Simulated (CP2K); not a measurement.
# C2H8AlClSi (SMILES C[CH2][Al]([SiH3])[Cl]): PM6

What is the energy change on altering one bond length of C2H8AlClSi at PM6? 

The calculation is run with CP2K 2026.2.

### Step 1. The molecule

The species is C2H8AlClSi (13 atoms), typed as a singlet with charge 0. SMILES: `C[CH2][Al]([SiH3])[Cl]`. Geometry: a rough force-field guess.

Bond lengths: C1–C2 1.480 Å, C2–Al3 2.001 Å, Al3–Si4 2.340 Å, Al3–Cl5 2.221 Å, C1–H6 1.152 Å, C1–H7 1.070 Å, C1–H8 1.144 Å, C2–H9 1.145 Å, C2–H10 1.107 Å, Si4–H11 1.517 Å, Si4–H12 1.508 Å, Si4–H13 1.358 Å. Some angles: C1–C2–Al3 110.0°, C2–Al3–Si4 120.0°, C2–Al3–Cl5 120.5°, Si4–Al3–Cl5 119.4°, C1–C2–H9 107.4°, C1–C2–H10 111.6°, Al3–C2–H9 111.1°, Al3–C2–H10 109.7°, C2–C1–H6 110.1°, C2–C1–H7 114.0°.

### Step 2. A single-point energy at PM6

Contents of job.inp:

```
&GLOBAL
 PROJECT_NAME job
 RUN_TYPE ENERGY
 PRINT_LEVEL MEDIUM
&END
&FORCE_EVAL
 METHOD QS
 &DFT
  CHARGE 0
  MULTIPLICITY 1
  # Quickstep
  &QS
   METHOD PM6
   EPS_DEFAULT 1.0E-10
   &SE
    &COULOMB
     CUTOFF [angstrom] 50
     RC_RANGE [angstrom] 0
    &END
    &EXCHANGE
     CUTOFF [angstrom] 50
     RC_RANGE [angstrom] 0
    &END
   &END
  &END
  # no periodic images
  &POISSON
   PERIODIC NONE
   POISSON_SOLVER ANALYTIC
  &END
  # self-consistent field
  &SCF
   SCF_GUESS ATOMIC
   EPS_SCF 1.0E-07
   MAX_SCF 50
   &OT ON
    MINIMIZER DIIS
    PRECONDITIONER FULL_SINGLE_INVERSE
   &END
   &OUTER_SCF
    EPS_SCF 1.0E-07
    MAX_SCF 8
   &END
  &END
  &PRINT
   &MOMENTS
    PERIODIC F
    REFERENCE COM
    MAX_MOMENT 1
   &END
   &MO_CUBES
    NLUMO 3
    NHOMO -1
    WRITE_CUBE F
   &END
   &HIRSHFELD OFF
   &END
  &END
 &END
 &SUBSYS
  &CELL
   ABC [angstrom] 13.4 15.3 14.7
   PERIODIC NONE
  &END
  &COORD
   UNIT bohr
   C     -2.0301328     2.2633250     1.7680278
   C      0.6098146     2.5265638     0.8832580
   Al     1.3035331     0.0370386    -1.8761201
   Si     0.9310681    -4.2974262    -1.0888602
   Cl     2.6743404     1.3386820    -5.6243919
   H     -2.4759192     3.7856883     3.2582658
   H     -2.4694941     0.4359598     2.5118240
   H     -3.3450042     2.7792202     0.1307690
   H      1.8993637     2.1813109     2.5862792
   H      1.0045784     4.4641000     0.2001220
   H     -1.1113479    -5.3265710    -2.8181486
   H     -0.0665184    -4.6583639     1.5565674
   H      3.1142687    -5.5954791    -1.4600024
  &END
  &TOPOLOGY
   &CENTER_COORDINATES
   &END
  &END
 &END
&END
```

On the command line:

```console
$ OMP_NUM_THREADS=1 cp2k.psmp job.inp > job.out
```

Standard output:

```text
CP2K| version string:                                       CP2K version 2026.2
 CP2K| Input file name                                                   job.inp

[... 213 lines left out ...]
  Heat of formation [kcal/mol]:                              -117.75956022506737
[... 23 lines left out ...]
  *** SCF run converged in    12 steps ***
[... 11 lines left out ...]
  outer SCF iter =    2 RMS gradient =   0.66E-07 energy =        -27.0910677051
[... 13 lines left out ...]
 SE_DIPOLE| Moment [a.u.]           0.44984513       0.56742136      -1.20953950
[... 3 lines left out ...]
 *** WARNING in qs_scf_post_se.F:140 :: Printing of MO cube files not ***
[... 35 lines left out ...]
 -------------------------------------------------------------------------------
```

It took 0.56 s on 1 thread of Arm Neoverse V2, shared host.

### Step 3. The distorted shape

Contents of qs.inp:

```
&GLOBAL
 PROJECT_NAME qs
 RUN_TYPE ENERGY
 PRINT_LEVEL MEDIUM
&END GLOBAL
&FORCE_EVAL
 METHOD QS
 &DFT
  CHARGE 0
  MULTIPLICITY 1
  # Quickstep
  &QS
   METHOD PM6
   EPS_DEFAULT 1.0E-10
   &SE
    &COULOMB
     CUTOFF [angstrom] 50
     RC_RANGE [angstrom] 0
    &END COULOMB
    &EXCHANGE
     CUTOFF [angstrom] 50
     RC_RANGE [angstrom] 0
    &END EXCHANGE
   &END SE
  &END QS
  &POISSON
   PERIODIC NONE
   POISSON_SOLVER ANALYTIC
  &END POISSON
  &SCF
   SCF_GUESS ATOMIC
   EPS_SCF 1.0E-07
   MAX_SCF 50
   &OT ON
    MINIMIZER DIIS
    PRECONDITIONER FULL_SINGLE_INVERSE
   &END OT
   &OUTER_SCF
    EPS_SCF 1.0E-07
    MAX_SCF 8
   &END OUTER_SCF
  &END SCF
  # extra output
  &PRINT
   &MOMENTS
    PERIODIC F
    REFERENCE COM
    MAX_MOMENT 1
   &END MOMENTS
   &MO_CUBES
    NLUMO 3
    NHOMO -1
    WRITE_CUBE F
   &END MO_CUBES
   &HIRSHFELD OFF
   &END HIRSHFELD
  &END PRINT
 &END DFT
 # atoms, cell and kinds
 &SUBSYS
  &CELL
   ABC [angstrom] 14.1 15.7 14.7
   PERIODIC NONE
  &END CELL
  &COORD
   UNIT bohr
   C     -3.3401098     3.0421907     1.9907225
   C     -0.7001624     3.3054296     1.1059528
   Al    -0.0064440     0.8159044    -1.6534253
   Si    -0.3789090    -3.5185604    -0.8661654
   Cl     1.3643634     2.1175477    -5.4016971
   H     -3.7858962     4.5645541     3.4809606
   H     -3.7794711     1.2148256     2.7345187
   H     -4.6549813     3.5580860     0.3534638
   H      0.5893867     2.9601766     2.8089739
   H     -0.3053986     5.2429658     0.4228168
   H     -2.4213250    -4.5477053    -2.5954538
   H     -1.3764954    -3.8794981     1.7792622
   H      3.1142687    -5.5954791    -1.4600024
  &END COORD
  &TOPOLOGY
   &CENTER_COORDINATES
   &END CENTER_COORDINATES
  &END TOPOLOGY
 &END SUBSYS
&END FORCE_EVAL
```

On the command line:

```console
$ OMP_NUM_THREADS=1 cp2k.psmp -i qs.inp -o qs.out
```

Standard output:

```text
CP2K| version string:                                       CP2K version 2026.2
 CP2K| Input file name                                                    qs.inp

[... 213 lines left out ...]
  Heat of formation [kcal/mol]:                               -74.43536594828151
[... 23 lines left out ...]
  *** SCF run converged in    12 steps ***
[... 11 lines left out ...]
  outer SCF iter =    2 RMS gradient =   0.68E-07 energy =        -27.0220234725
[... 13 lines left out ...]
 SE_DIPOLE| Moment [a.u.]           0.23646802       0.70464458      -1.16990787
[... 3 lines left out ...]
 *** WARNING in qs_scf_post_se.F:140 :: Printing of MO cube files not ***
[... 35 lines left out ...]
 -------------------------------------------------------------------------------
```

Wall time 0.56 s (1 thread of Arm Neoverse V2, shared host).

### Step 4. Results

At PM6:

| quantity | value |
| --- | --- |
| first shape: total energy | -27.09107 Eh |
| first shape: dipole moment | 3.58 D |
| first shape: heat of formation | -117.8 kcal/mol |
| distorted shape: total energy | -27.02202 Eh |
| distorted shape: dipole moment | 3.52 D |
| distorted shape: heat of formation | -74.4 kcal/mol |
| energy change with the Si4–H13 bond stretched from 1.358 to 2.173 Å | 1.879 eV |

In words: One bond (distorted shape) is far stretched, which a spin-restricted single reference describes badly. With the Si4–H13 bond stretched from 1.358 to 2.173 Å the energy rises by 1.88 eV (43 kcal/mol). The first shape isn't relaxed at this level, so the change isn't measured from a minimum. A restricted reference can't describe the breaking bond well at this length. Mulliken charges (first shape) run from -0.51 on C2 to +0.64 on Al3.
